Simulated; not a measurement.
# AlN (rock salt): energy and pressure against volume, part 2 of 2

The task, for AlN (rock salt): map energy and pressure against volume.

DFT PBE, scalar-relativistic, plane waves, norm-conserving pseudopotentials. The steps go on from the part before.

## (5) Volume × 0.95

Input file input.yaml:

```yaml
crystal:
  lattice:
    - [0.0, 1.9882137154, 1.9882137154]
    - [1.9882137154, 0.0, 1.9882137154]
    - [1.9882137154, 1.9882137154, 0.0]
  atoms:
    - { symbol: Al, position: [0.0, 0.0, 0.0] }
    - { symbol: "N", position: [0.5, 0.5, 0.5] }
scf:
  occupations: { method: fixed }
output:
  forces: true
  stress: true
  eigenvalues: true
  write_density: true
  write_potential: true
  elf: true
  volumetric_format: npy
hamiltonian:
  xc: pbe
  pseudopotentials: { kind: nc }
kpoints:
  mp_grid: { grid: [10, 10, 10] }
```

Command:

```
$ dft run input.yaml --threads 1 --pin off --max-ram 2867MiB --backend cpu --events-out ev --progress --plain --runs-dir out
```

The program printed:

```text
[... 27 lines left out ...]
SCF 1 converged in 6 iterations: F = -464.160607 eV  dr2 = 1.44e-9
SCF converged after 6 iterations
Free energy (F): -464.160607 eV
Harris-Foulkes:  -464.160607 eV  (|F-HF|=1.67e-10)
Internal energy: -464.160607 eV  (E = F + TS)
E sigma→0 (E₀):  -464.160607 eV
Fermi energy:    11.926393 eV
--- Per-component energies (eV) ---
  E_band       = 42.892825
  E_kinetic    = 236.856419
  E_local      = -177.402584  (includes V_loc(G=0)·N_el)
  E_nonlocal   = -7.067884
  E_hartree    = 60.717838
  E_xc         = -235.821446
  E_vxc        = -130.928342  (∫ρ·V_xc dr)
  E_ewald      = -341.442950
  E_smearing   = -0.000000  (= −TS)
  E_closure    = -0.000000  (closes the sum)
  Σ components = -464.160607   (vs F -464.160607, Δ=0.00e0)
--- Forces (eV/Å), atoms counted from 1 ---
  atom   1  Al    -0.00000000     0.00000000     0.00000000
  atom   2  N      0.00000000    -0.00000000     0.00000000
  max |Σ_I F_I| component: 2.46e-29 eV/Å
--- Stress (GPa, compression-positive) ---
       20.316008       0.000000       0.000000
       -0.000000      20.316008       0.000000
        0.000000      -0.000000      20.316008
  P = ⅓ Tr σ = 20.3160 GPa (203.160 kbar)
--- Band table (eV; the first three rows and the last of 47) ---
  k-point 0: bands = ["-6.0943", "11.9264", "11.9264", "11.9264", "18.3427", "24.2437", "24.2437", "24.2437"]
  k-point 1: bands = ["-5.8788", "10.9028", "11.7927", "11.7927", "18.9346", "23.3510", "24.5696", "24.5696"]
  k-point 2: bands = ["-5.2509", "8.6975", "11.4692", "11.4692", "19.4222", "23.0193", "24.8713", "24.8713"]
  k-point 46: bands = ["-1.4196", "5.3364", "6.6563", "7.9757", "20.0488", "21.3774", "24.2854", "25.4248"]
```

It took 2.4 s on 1 thread of Intel Xeon at 2.30GHz, shared host; peak memory 0.33 GiB.

The maps below are laid out on this run's own conventional cell (a, b, c = 3.976, 3.976, 3.976 Å).

Density in a lattice plane of the grid's cell (edges 3.98 and 3.98 Å, at 0.000 of the third edge), which holds Al and N.

Ten even steps from ' ' (0.00 e/Å³) to '@' (3.72 e/Å³):
```
            ..::--++%%@@##@@%%++--::..          
            ....::==++%%%%##++==::....          
              ....::--======--::....            
                ....::::::::::....              
........          ..............          ......
::::::....                              ....::::
====--::....                          ....::--==
%%%%++==::....                      ....::==++##
##@@%%++--::..                      ..::--++%%@@
--##@@**--::....                  ....::--**@@##
##@@%%++--::..                      ..::--++%%@@
%%##++==::....                      ....::==++%%
====--::....                          ....::--==
::::::....                              ....::::
........          ..............          ......
                ....::::::::::....              
              ....::--======--::....            
            ....::==++##%%%%++==::....          
            ..::--++%%@@##@@%%++--::..          
          ....::--**@@##--##@@**--::....        
```
Columns run along the first of these edges and rows up along the second, over one cell in 24 and 20 even steps from the bottom left corner. Atoms in the plane (fractional): Al at (0.00, 0.00), Al at (0.50, 0.50), N at (0.00, 0.50), N at (0.50, 0.00).

ELF in the same plane.

Values, 12 rows by 12 columns:
```
0.01 0.02 0.28 0.68 0.81 0.74 0.49 0.74 0.82 0.68 0.28 0.02
0.45 0.28 0.20 0.38 0.67 0.81 0.84 0.82 0.67 0.37 0.20 0.28
0.79 0.68 0.38 0.21 0.38 0.68 0.79 0.68 0.37 0.21 0.37 0.68
0.84 0.81 0.67 0.38 0.20 0.28 0.45 0.28 0.20 0.37 0.67 0.82
0.49 0.74 0.81 0.68 0.28 0.02 0.01 0.02 0.28 0.68 0.82 0.74
0.00 0.49 0.84 0.79 0.45 0.01 0.00 0.01 0.45 0.79 0.84 0.49
0.49 0.74 0.82 0.68 0.28 0.02 0.01 0.02 0.28 0.68 0.81 0.74
0.84 0.82 0.67 0.37 0.20 0.28 0.45 0.28 0.20 0.38 0.67 0.81
0.79 0.68 0.37 0.21 0.37 0.68 0.79 0.68 0.38 0.21 0.38 0.68
0.45 0.28 0.20 0.37 0.67 0.82 0.84 0.81 0.67 0.38 0.20 0.28
0.01 0.02 0.28 0.68 0.82 0.74 0.49 0.74 0.81 0.68 0.28 0.02
0.00 0.01 0.45 0.79 0.84 0.49 0.00 0.49 0.84 0.79 0.45 0.01
```
Columns run along the first of these edges and rows up along the second, over one cell in 12 and 12 even steps from the bottom left corner. Atoms in the plane (fractional): Al at (0.00, 0.00), Al at (0.50, 0.50), N at (0.00, 0.50), N at (0.50, 0.00).

Both are smooth fields of the valence electrons: close to the nuclei they are not physical.

The highest ELF values outside the cores: 0.85 in the shell around N, 0.7 Å from N.

## (6) Volume × 0.92

Input file input.yaml:

```yaml
crystal:
  lattice:
    - [0.0, 1.967060901, 1.967060901]
    - [1.967060901, 0.0, 1.967060901]
    - [1.967060901, 1.967060901, 0.0]
  atoms:
    - { symbol: Al, position: [0.0, 0.0, 0.0] }
    - { symbol: "N", position: [0.5, 0.5, 0.5] }
scf:
  occupations: { method: fixed }
output:
  forces: true
  stress: true
  eigenvalues: true
hamiltonian:
  xc: pbe
  pseudopotentials: { kind: nc }
kpoints:
  mp_grid: { grid: [10, 10, 10] }
```

Command:

```
$ dft run input.yaml --threads 1 --pin off --max-ram 2867MiB --backend cpu --events-out ev --progress --plain --runs-dir out
```

The program printed:

```text
Engine: dft, x86_64-unknown-linux-gnu
Pseudopotentials: kind: nc
Pseudopotential: Al, nc, valence charge 3, recommended cutoff 544.227725 eV (normal), Al.nc.paw
Pseudopotential: N, nc, valence charge 5, recommended cutoff 1240 eV (normal), N.nc.paw
Functional definition: PBE
  parameter kappa = 0.804
  parameter beta = 0.06672455060314922
  exchange = pbe_x(kappa = kappa, mu = beta*pi^2/3)
  correlation = pbe_c(beta = beta)
Crystal: 2 atoms, lattice volume = 15.222 Å³
Basis set: ecut = 1240 eV, 1459 PW (Γ), exchange–correlation on 64×64×64 points (8 copies of the dense FFT grid, shifted against one another)
Bands: 8, of which v1, the nominal top of the filled ones, is band 4 counted from 1 (3 counted from 0)
Symmetry: 48 space group operations
Space group: Fm-3m (ITA 225), of the structure as read, at distance tolerance 2.5e-5 Å
k-points: 47 of 1000
Non-local potential: Al, projectors of the file, l = 0: 2, l = 1: 2, l = 2: 2
Non-local potential: N, projectors of the file, l = 0: 2, l = 1: 2
Initial density: superposition of atomic densities (chi_scale 0.1, normalization cell, long waves kept (reshape's long-wave potential 0.00 eV rms))
Initial wavefunctions: pseudopotential atomic-orbital guess
Functional: x = pbe(κ = 0.804, μ = 0.2195149727645171), c = pbe(β = 0.06672455060314922)
SCF iter   1: F=—  HF=-465.252505 eV  |F-HF|=—  |Δ(HF+E_count)|=         —  Δρ=1.55e-1  dr2=3.70e0  ethr=3.10e-3  ⟨swp⟩=4.9  Hψ=2586  notcnv=0  defer=77
preconditioner: auto → none  [insulator: Δε(μ)=7.169 eV  Ē_g=18.768 eV  n_scr=0 (ndim 8)  ℏωp=26.9 eV  f_vac=0.000  ε∞_Penn≈3.1]
SCF iter   2: F=—  HF=-464.144588 eV  |F-HF|=—  |Δ(HF+E_count)|=    1.11e0  Δρ=6.01e-2  dr2=2.62e-1  ethr=3.10e-3  ⟨swp⟩=3.0  Hψ=1208  notcnv=0  defer=86
SCF iter   3: F=—  HF=-464.080081 eV  |F-HF|=—  |Δ(HF+E_count)|=   6.45e-2  Δρ=1.99e-2  dr2=2.60e-2  ethr=3.10e-3  ⟨swp⟩=2.4  Hψ=682  notcnv=0  defer=80
SCF iter   4: F=—  HF=-464.080783 eV  |F-HF|=—  |Δ(HF+E_count)|=   7.02e-4  Δρ=9.47e-4  dr2=3.73e-5  ethr=3.25e-4  ⟨swp⟩=3.0  Hψ=647  notcnv=0  defer=88
SCF iter   5: F=—  HF=-464.080814 eV  |F-HF|=—  |Δ(HF+E_count)|=   3.13e-5  Δρ=1.66e-4  dr2=1.51e-6  ethr=4.67e-7  ⟨swp⟩=2.6  Hψ=567  notcnv=0  defer=88
SCF iter   6: F=-464.080815 eV  HF=-464.080815 eV  |F-HF|=8.71e-11  |Δ(HF+E_count)|=   7.27e-7  Δρ=3.73e-6  dr2=1.25e-9  ethr=1.25e-9  ⟨swp⟩=8.0  Hψ=2501  notcnv=0
SCF 1 converged in 6 iterations: F = -464.080815 eV  dr2 = 1.25e-9
SCF converged after 6 iterations
Free energy (F): -464.080815 eV
Harris-Foulkes:  -464.080815 eV  (|F-HF|=8.71e-11)
Internal energy: -464.080815 eV  (E = F + TS)
E sigma→0 (E₀):  -464.080815 eV
Fermi energy:    12.407176 eV
--- Per-component energies (eV) ---
  E_band       = 45.719480
  E_kinetic    = 239.104082
  E_local      = -174.432490  (includes V_loc(G=0)·N_el)
  E_nonlocal   = -7.109835
  E_hartree    = 59.974142
  E_xc         = -236.502054
  E_vxc        = -131.790164  (∫ρ·V_xc dr)
  E_ewald      = -345.114661
  E_smearing   = -0.000000  (= −TS)
  E_closure    = -0.000000  (closes the sum)
  Σ components = -464.080815   (vs F -464.080815, Δ=0.00e0)
--- Forces (eV/Å), atoms counted from 1 ---
  atom   1  Al    -0.00000000     0.00000000     0.00000000
  atom   2  N      0.00000000    -0.00000000    -0.00000000
  max |Σ_I F_I| component: 4.10e-29 eV/Å
--- Stress (GPa, compression-positive) ---
       31.469074       0.000000      -0.000000
       -0.000000      31.469074       0.000000
       -0.000000      -0.000000      31.469074
  P = ⅓ Tr σ = 31.4691 GPa (314.691 kbar)
--- Band table (eV; the first three rows and the last of 47) ---
  k-point 0: bands = ["-5.9209", "12.4072", "12.4072", "12.4072", "19.3161", "24.8281", "24.8281", "24.8281"]
  k-point 1: bands = ["-5.6989", "11.3781", "12.2658", "12.2658", "19.8850", "23.9396", "25.1709", "25.1709"]
  k-point 2: bands = ["-5.0514", "9.1315", "11.9240", "11.9240", "20.2519", "23.7295", "25.5435", "25.5435"]
  k-point 46: bands = ["-1.0558", "5.6170", "6.9708", "8.3676", "20.8768", "21.9639", "25.0194", "26.3242"]
```

Wall time 1.2 s (1 thread of Intel Xeon at 2.30GHz, shared host); peak memory 0.32 GiB.

## (7) Volume × 0.89

Edit input.yaml of step 6 so:

```diff
@@ -2,5 +2,5 @@
   lattice:
-    - [0.0, 1.967060901, 1.967060901]
-    - [1.967060901, 0.0, 1.967060901]
-    - [1.967060901, 1.967060901, 0.0]
+    - [0.0, 1.9454430971, 1.9454430971]
+    - [1.9454430971, 0.0, 1.9454430971]
+    - [1.9454430971, 1.9454430971, 0.0]
   atoms:
```

Command:

```
$ dft run input.yaml --threads 1 --pin off --max-ram 2867MiB --backend cpu --events-out ev --progress --plain --runs-dir out
```

The program printed:

```text
[... 27 lines left out ...]
SCF 1 converged in 6 iterations: F = -463.963758 eV  dr2 = 1.11e-9
SCF converged after 6 iterations
Free energy (F): -463.963758 eV
Harris-Foulkes:  -463.963758 eV  (|F-HF|=3.00e-11)
Internal energy: -463.963758 eV  (E = F + TS)
E sigma→0 (E₀):  -463.963758 eV
Fermi energy:    12.917990 eV
--- Per-component energies (eV) ---
  E_band       = 48.720714
  E_kinetic    = 241.497095
  E_local      = -171.370500  (includes V_loc(G=0)·N_el)
  E_nonlocal   = -7.133628
  E_hartree    = 59.212981
  E_xc         = -237.220123
  E_vxc        = -132.697858  (∫ρ·V_xc dr)
  E_ewald      = -348.949582
  E_smearing   = -0.000000  (= −TS)
  E_closure    = -0.000000  (closes the sum)
  Σ components = -463.963758   (vs F -463.963758, Δ=0.00e0)
--- Forces (eV/Å), atoms counted from 1 ---
  atom   1  Al    -0.00000000     0.00000000     0.00000000
  atom   2  N      0.00000000    -0.00000000     0.00000000
  max |Σ_I F_I| component: 3.89e-29 eV/Å
--- Stress (GPa, compression-positive) ---
       44.419502      -0.000000       0.000000
       -0.000000      44.419502      -0.000000
        0.000000       0.000000      44.419502
  P = ⅓ Tr σ = 44.4195 GPa (444.195 kbar)
--- Band table (eV; the first three rows and the last of 47) ---
  k-point 0: bands = ["-5.7357", "12.9180", "12.9180", "12.9180", "20.3523", "25.4445", "25.4445", "25.4445"]
  k-point 1: bands = ["-5.5068", "11.8814", "12.7681", "12.7681", "20.8962", "24.5616", "25.8046", "25.8046"]
  k-point 2: bands = ["-4.8388", "9.5908", "12.4067", "12.4067", "21.1169", "24.4971", "26.2485", "26.2485"]
  k-point 46: bands = ["-0.6696", "5.9159", "7.3052", "8.7834", "21.7555", "22.5821", "25.7929", "27.2778"]
```

Wall time 1.1 s (1 thread of Intel Xeon at 2.30GHz, shared host); peak memory 0.32 GiB.

## (8) Energy and pressure against volume

volume (Å³/atom), energy (meV/atom) and a bar:
```
     7.36      132.3 ##############################
     7.61       73.7 #################
     7.86       33.8 ########
     8.11       10.0 ##
     8.36        0.0 
     8.60        2.0
```

## (9) The runs side by side

What follows sums up all 2 parts.

| step | volume (Å³/atom) | pressure (GPa) | energy above the lowest (meV/atom) | gap on the mesh (eV) | time |
| --- | --- | --- | --- | --- | --- |
| 2 | 8.60 | -4.8 | 2.0 | 4.23 | 2.6 s |
| 3 | 8.36 | 2.4 | 0.0 | 4.50 | 1.7 s |
| 4 | 8.11 | 10.7 | 10.0 | 4.79 | 1.8 s |
| 5 | 7.86 | 20.3 | 33.8 | 5.09 | 2.4 s |
| 6 | 7.61 | 31.5 | 73.7 | 5.15 | 1.2 s |
| 7 | 7.36 | 44.4 | 132.3 | 5.09 | 1.1 s |

| quantity | value |
| --- | --- |
| equilibrium volume of the third-order Birch–Murnaghan fit | 8.43 Å³/atom |
| bulk modulus, its pressure derivative | 250 GPa, 3.9 |

The fit holds to 0.01 meV/atom up to 44 GPa.

The gaps are Kohn-Sham values of a semilocal functional, not quasiparticle or optical gaps. Such gaps usually fall short of the measured ones.
